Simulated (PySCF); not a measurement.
# C₄H₁₁BN₂: runs on many settings, part 2 of 2

PySCF 2.14.0. Atoms count from 0. The steps go on from the part before.

## 6. Spin-spin couplings: revPBE/6-31++G** in acetone

Job settings and geometry (Å):

```
{"job": {"kind": "j", "xc": "revPBE", "basis": "6-31++G**", "solvent": "acetone", "scf": {"aux": "def2-universal-jkfit"}}, "charge": 0, "multiplicity": 1}
N      3.199449    -0.433339     0.735340
B      2.102527     0.378183     0.411104
N      0.882549    -0.207338     0.039278
C     -0.330240     0.453311    -0.323383
C     -0.995983     0.040542    -1.658785
C     -2.346938    -0.062162    -0.936182
C     -1.623045     0.027980     0.414852
H      3.169777    -1.437728     0.719930
H      4.093443    -0.071295     1.010033
H      2.207155     1.544683     0.452612
H      0.797526    -1.213682     0.008677
H     -0.162127     1.529399    -0.265889
H     -0.931449     0.760707    -2.470746
H     -0.631912    -0.922992    -2.011271
H     -2.914901    -0.973326    -1.113750
H     -2.990342     0.794589    -1.123984
H     -2.023229     0.738947     1.133821
H     -1.511016    -0.940162     0.900040
```

Level: revPBE/6-31++G** indirect spin-spin coupling, non-relativistic, IEF-PCM acetone.

The program printed:

```text
final grid: 137120 points
cycle   1  E = -293.2634074961  dE =  6.281e-01  |g| = 6.691e-01  |ddm| = 4.922e+00
cycle   2  E = -293.0810462102  dE =  1.824e-01  |g| = 1.083e+00  |ddm| = 3.460e+00
cycle   3  E = -293.3829542664  dE = -3.019e-01  |g| = 1.038e-01  |ddm| = 2.482e+00
cycle   4  E = -293.3853796405  dE = -2.425e-03  |g| = 3.604e-02  |ddm| = 3.069e-01
cycle   5  E = -293.3856678736  dE = -2.882e-04  |g| = 1.113e-02  |ddm| = 1.205e-01
cycle   6  E = -293.3856949740  dE = -2.710e-05  |g| = 3.499e-03  |ddm| = 5.036e-02
cycle   7  E = -293.3856984168  dE = -3.443e-06  |g| = 5.715e-04  |ddm| = 8.073e-03
cycle   8  E = -293.3856984787  dE = -6.185e-08  |g| = 3.039e-04  |ddm| = 2.241e-03
cycle   9  E = -293.3856984997  dE = -2.102e-08  |g| = 8.830e-05  |ddm| = 7.083e-04
cycle  10  E = -293.3856985011  dE = -1.451e-09  |g| = 4.223e-05  |ddm| = 1.598e-04
cycle  11  E = -293.3856985015  dE = -3.648e-10  |g| = 1.066e-05  |ddm| = 1.448e-04
converged SCF energy = -293.3856985015

Indirect spin-spin couplings (Hz)
  i      j    bonds     total        FC       PSO       DSO        SD
  0 N    1 B    1    -36.964   -38.546     1.815    -0.089    -0.144
  0 N    2 N    2      1.041     0.942    -0.091    -0.001     0.190
  0 N    3 C    3     -1.454    -1.464    -0.003     0.024    -0.011
  0 N    7 H    1    -81.811   -78.780    -2.453    -0.260    -0.318
  0 N    8 H    1    -82.206   -79.207    -2.418    -0.242    -0.338
  0 N    9 H    2     -4.440    -4.771     0.234     0.099    -0.003
  0 N   10 H    3     -1.293    -1.494     0.145    -0.008     0.064
  1 B    2 N    1    -38.150   -39.763     1.919    -0.117    -0.188
  1 B    3 C    2      6.071     6.234    -0.125    -0.028    -0.009
  1 B    4 C    3      1.766     1.808     0.023    -0.056    -0.009
  1 B    5 C    4      0.224     0.221     0.083    -0.082     0.003
  1 B    6 C    3      1.775     1.817     0.023    -0.056    -0.009
  1 B    7 H    2      1.665     2.841    -0.166    -0.904    -0.106
  1 B    8 H    2      3.782     4.920    -0.172    -0.905    -0.060
  1 B    9 H    1    156.417   155.859    -0.992     1.152     0.398
  1 B   10 H    2      3.262     4.407    -0.353    -0.688    -0.104
  1 B   11 H    3      3.877     3.994    -0.305     0.208    -0.019
  1 B   13 H    4     -0.192    -0.143     0.144    -0.197     0.004
  1 B   17 H    4     -0.189    -0.141     0.144    -0.197     0.004
  2 N    3 C    1    -16.445   -16.454     0.507    -0.115    -0.383
  2 N    4 C    2     -0.336    -0.456     0.118    -0.006     0.008
  2 N    5 C    3     -2.083    -2.149     0.047     0.024    -0.004
  2 N    6 C    2     -0.341    -0.461     0.118    -0.006     0.008
  2 N    7 H    3     -1.166    -1.393     0.163    -0.006     0.070
  2 N    8 H    3     -3.535    -3.636    -0.114     0.226    -0.011
  2 N    9 H    2     -3.279    -3.668     0.335     0.045     0.008
  2 N   10 H    1    -81.434   -78.397    -2.361    -0.439    -0.237
  2 N   11 H    2     -0.770    -0.745    -0.027     0.016    -0.014
  2 N   12 H    3     -0.839    -0.878    -0.045     0.095    -0.011
  2 N   13 H    3     -2.580    -2.534     0.002    -0.072     0.025
  2 N   14 H    4     -0.316    -0.373    -0.044     0.098     0.003
  2 N   16 H    3     -0.845    -0.884    -0.046     0.095    -0.011
  2 N   17 H    3     -2.587    -2.542     0.002    -0.072     0.025
  3 C    4 C    1     48.545    47.756     0.533     0.256         -
  3 C    5 C    2     -2.406    -2.368    -0.101     0.063         -
  3 C    6 C    1     48.506    47.716     0.533     0.256         -
  3 C    8 H    4      0.847     0.964     0.208    -0.325         -
  3 C    9 H    3      3.716     3.756    -0.129     0.090         -
  3 C   10 H    2      1.835     1.964     0.113    -0.242         -
  3 C   11 H    1    155.879   154.589     0.081     1.208         -
  3 C   12 H    2     -2.986    -3.134     0.247    -0.100         -
  3 C   13 H    2     -4.010    -4.293     0.316    -0.034         -
  3 C   14 H    3      8.937     9.157     0.180    -0.401         -
  3 C   15 H    3      0.660     0.721     0.110    -0.172         -
  3 C   16 H    2     -2.975    -3.123     0.248    -0.100         -
  3 C   17 H    2     -4.000    -4.282     0.316    -0.033         -
  4 C    5 C    1     43.738    42.866     0.661     0.212         -
  4 C    6 C    2      0.234     0.308    -0.115     0.041         -
  4 C    7 H    5     -0.195    -0.172     0.087    -0.110         -
  4 C    8 H    5     -0.255    -0.190     0.164    -0.228         -
  4 C    9 H    4     -0.397    -0.367     0.096    -0.126         -
  4 C   10 H    3      0.416     0.325     0.036     0.055         -
  4 C   11 H    2     -2.700    -2.843     0.230    -0.088         -
  4 C   12 H    1    144.545   143.078     0.592     0.875         -
  4 C   13 H    1    153.274   151.746     0.600     0.927         -
  4 C   14 H    2     -2.972    -3.098     0.343    -0.217         -
  4 C   15 H    2     -3.072    -3.225     0.324    -0.171         -
  4 C   16 H    3      8.272     8.492     0.243    -0.464         -
  4 C   17 H    3      0.323     0.446     0.110    -0.234         -
  5 C    6 C    1     43.701    42.828     0.662     0.212         -
  5 C   10 H    4     -0.305    -0.272     0.085    -0.118         -
  5 C   11 H    3      0.914     0.951     0.171    -0.209         -
  5 C   12 H    2     -3.127    -3.265     0.369    -0.231         -
  5 C   13 H    2     -3.656    -3.856     0.361    -0.161         -
  5 C   14 H    1    147.543   146.042     0.666     0.835         -
  5 C   15 H    1    147.974   146.416     0.707     0.851         -
  5 C   16 H    2     -3.120    -3.257     0.367    -0.230         -
  5 C   17 H    2     -3.650    -3.850     0.363    -0.162         -
  6 C    7 H    5     -0.195    -0.172     0.087    -0.110         -
  6 C    8 H    5     -0.251    -0.186     0.164    -0.228         -
  6 C    9 H    4     -0.398    -0.368     0.095    -0.126         -
  6 C   10 H    3      0.425     0.333     0.036     0.056         -
  6 C   11 H    2     -2.713    -2.856     0.230    -0.088         -
  6 C   12 H    3      8.295     8.516     0.243    -0.464         -
  6 C   13 H    3      0.318     0.442     0.110    -0.234         -
  6 C   14 H    2     -2.977    -3.104     0.344    -0.217         -
  6 C   15 H    2     -3.088    -3.241     0.322    -0.170         -
  6 C   16 H    1    144.554   143.085     0.593     0.875         -
  6 C   17 H    1    153.201   151.674     0.600     0.927         -
  7 H    8 H    2     -4.638    -4.079     4.983    -5.541         -
  7 H    9 H    3      8.697     9.948     1.938    -3.189         -
  7 H   10 H    4      0.653     0.152    -1.175     1.676         -
  7 H   11 H    5     -0.407    -0.008     0.842    -1.241         -
  7 H   12 H    6     -0.185     0.022     0.465    -0.671         -
  7 H   15 H    7     -0.222     0.001     0.534    -0.757         -
  7 H   16 H    6     -0.185     0.022     0.465    -0.672         -
  8 H    9 H    3      3.543     3.885     0.358    -0.700         -
  8 H   10 H    4     -0.688     0.079     1.405    -2.172         -
  8 H   11 H    5     -0.424    -0.110     0.629    -0.943         -
  8 H   12 H    6     -0.213     0.033     0.539    -0.785         -
  8 H   13 H    6     -0.173     0.087     0.557    -0.816         -
  8 H   14 H    7     -0.196     0.049     0.573    -0.817         -
  8 H   15 H    7     -0.247    -0.001     0.575    -0.820         -
  8 H   16 H    6     -0.212     0.033     0.539    -0.784         -
  8 H   17 H    6     -0.172     0.087     0.556    -0.815         -
  9 H   10 H    3      6.388     7.601     1.778    -2.990         -
  9 H   11 H    4      0.314    -0.222    -1.180     1.716         -
  9 H   13 H    5     -0.168     0.080     0.557    -0.805         -
  9 H   14 H    6     -0.233     0.043     0.682    -0.958         -
  9 H   15 H    6     -0.157     0.002     0.417    -0.575         -
  9 H   17 H    5     -0.167     0.079     0.555    -0.802         -
 10 H   11 H    3     10.205    11.328     2.410    -3.532         -
 10 H   12 H    4     -0.534    -0.081     0.987    -1.440         -
 10 H   13 H    4      0.397    -0.186    -1.227     1.809         -
 10 H   15 H    5     -0.293     0.158     1.043    -1.493         -
 10 H   16 H    4     -0.530    -0.078     0.986    -1.438         -
 10 H   17 H    4      0.409    -0.176    -1.231     1.815         -
 11 H   12 H    3      7.602     7.433    -0.100     0.268         -
 11 H   13 H    3      5.685     6.460     1.643    -2.418         -
 11 H   14 H    4     -1.843    -1.133     1.499    -2.208         -
 11 H   16 H    3      7.601     7.433    -0.099     0.267         -
 11 H   17 H    3      5.668     6.443     1.642    -2.416         -
 12 H   13 H    2    -13.980   -13.575     1.847    -2.252         -
 12 H   14 H    3      2.082     2.719     1.328    -1.965         -
 12 H   15 H    3      8.912     8.846     0.068    -0.002         -
 12 H   16 H    4      2.234     2.770     1.129    -1.664         -
 12 H   17 H    4     -1.765    -1.012     1.528    -2.281         -
 13 H   14 H    3      9.792     9.697     0.017     0.078         -
 13 H   15 H    3      7.485     8.301     1.703    -2.519         -
 13 H   16 H    4     -1.767    -1.014     1.528    -2.281         -
 14 H   15 H    2    -13.637   -13.173     1.961    -2.425         -
 14 H   16 H    3      2.087     2.724     1.327    -1.964         -
 14 H   17 H    3      9.795     9.701     0.020     0.074         -
 15 H   16 H    3      8.936     8.865     0.061     0.009         -
 15 H   17 H    3      7.475     8.291     1.702    -2.518         -
 16 H   17 H    2    -13.986   -13.582     1.846    -2.251         -
```

It took 75 s on 1 thread, shared host.

The basis is not made for couplings: without tight functions at the nuclei these values are rough.

Couplings of 1 Hz or more, nine at most for each number of bonds, with means over like pairs (isotopes 11B, 13C, 1H, 15N):

```csv
pair,bonds,J (Hz),Fermi contact (Hz),dihedral (°)
B1–H9,1,156.4,155.9,–
C3–H11,1,155.9,154.6,–
C4–H13,1,153.2,151.7,–
C5–H15,1,148.0,146.4,–
C5–H14,1,147.5,146.0,–
C4–H12,1,144.5,143.1,–
N0–H7,1,-82.0,-79.0,–
N2–H10,1,-81.4,-78.4,–
C3–C4,1,48.5,47.7,–
H12–H13,2,-14.0,-13.6,–
H14–H15,2,-13.6,-13.2,–
B1–C3,2,6.1,6.2,–
H7–H8,2,-4.6,-4.1,–
N0–H9,2,-4.4,-4.8,–
C3–H13,2,-4.0,-4.3,–
C5–H13,2,-3.7,-3.9,–
N2–H9,2,-3.3,-3.7,–
B1–H10,2,3.3,4.4,–
H10–H11,3,10.2,11.3,180
H13–H14,3,9.8,9.7,-18
C3–H14,3,8.9,9.2,–
H12–H15,3,8.9,8.9,-17
C4–H16,3,8.3,8.5,–
H11–H12,3,7.6,7.4,18
H13–H15,3,7.5,8.3,-144
H9–H10,3,6.4,7.6,-180
H7–H9,3,6.1,6.9,–
H12–H16,4,2.2,2.8,–
H11–H14,4,-1.8,-1.1,–
H12–H17,4,-1.8,-1.0,–
```

The spin-dipole term was solved for some atoms only; pairs without it lack that part.

Quadrupole couplings from the field gradients of the same density:

```csv
atom,isotope,eQq/h (MHz),η
N2,14N,-3.339,0.59
N0,14N,-3.240,0.47
B1,11B,2.422,0.15
```

## 7. Comparing the runs: NMR shifts

Shifts (ppm) of some atoms, chosen among heavy atoms and hydrogens apart, means over like atoms, with basis size and wall time:

```csv
run,C4,C5,H10,H7,N2,N0,B1,functions,time
PBE0/pcSseg-1,36.5,13.0,2.36,2.14,123.3,65.9,22.0,174,69 s
CAM-B3LYP/pcSseg-1,36.8,12.7,2.26,2.09,124.4,66.0,23.9,174,81 s
PBE0/cc-pVDZ,35.7,13.9,2.21,1.90,113.8,59.3,21.5,153,51 s
```

## 8. Results

What follows sums up all 2 parts.

| quantity | value |
| --- | --- |
| 13C shifts against TMS (PBE0/pcSseg-1, means over atoms taken as alike) | 53.3, 36.5, 13.0 ppm |
| 1H shifts against TMS (PBE0/pcSseg-1, means over atoms taken as alike) | 3.97, 3.64, 2.51, 2.36, 2.14, 1.66, 1.59, 1.56 ppm |
| 15N shifts against NH3 (PBE0/pcSseg-1) | 123.3, 65.9 ppm |
| 11B shifts against BF3·OEt2 (PBE0/pcSseg-1) | 22.0 ppm |
| lowest singlet (PBE0/def2-SVPD) | 5.77 eV (215 nm), f = 0.000 |
| brightest single state of those computed | state 5, 7.06 eV, f = 0.285 |
| lowest triplet | 5.62 eV |
| largest coupling of the table (revPBE/6-31++G**) | 1J(B,H) B1–H9, 156.4 Hz |
| range of the shift of N2 | 113.8 to 124.4 ppm |

Single values in the summary come from the first run of each kind that ended normally (PBE0/pcSseg-1; PBE0/def2-SVPD; revPBE/6-31++G**), which need not be the best level. At PBE0/pcSseg-1: The widest tensor belongs to N2: span 112 ppm, with a paramagnetic part of -177 ppm. The lowest singlet, at 5.77 eV, is HOMO→LUMO 0.95 and is dark; of the 6 states computed, the strongest absorption comes from state 5 at 7.06 eV. The lowest triplet lies 0.14 eV below the lowest singlet (triplets in Tamm-Dancoff, singlets in full TDDFT). States above −ε(HOMO) lie where TDDFT describes them poorly and they hang on the basis; the brightest is among them. Of the pairs tabulated at revPBE/6-31++G**, B1–H9 couples most strongly (156.4 Hz; Fermi contact 155.9 Hz). Couplings across rotatable bonds belong to this one conformer; where others are populated, the observed values are averages. Across the 3 runs the shift of N2 moves most, between 113.8 (PBE0/cc-pVDZ) and 124.4 ppm (CAM-B3LYP/pcSseg-1). Couplings from bases without tight functions are rough.
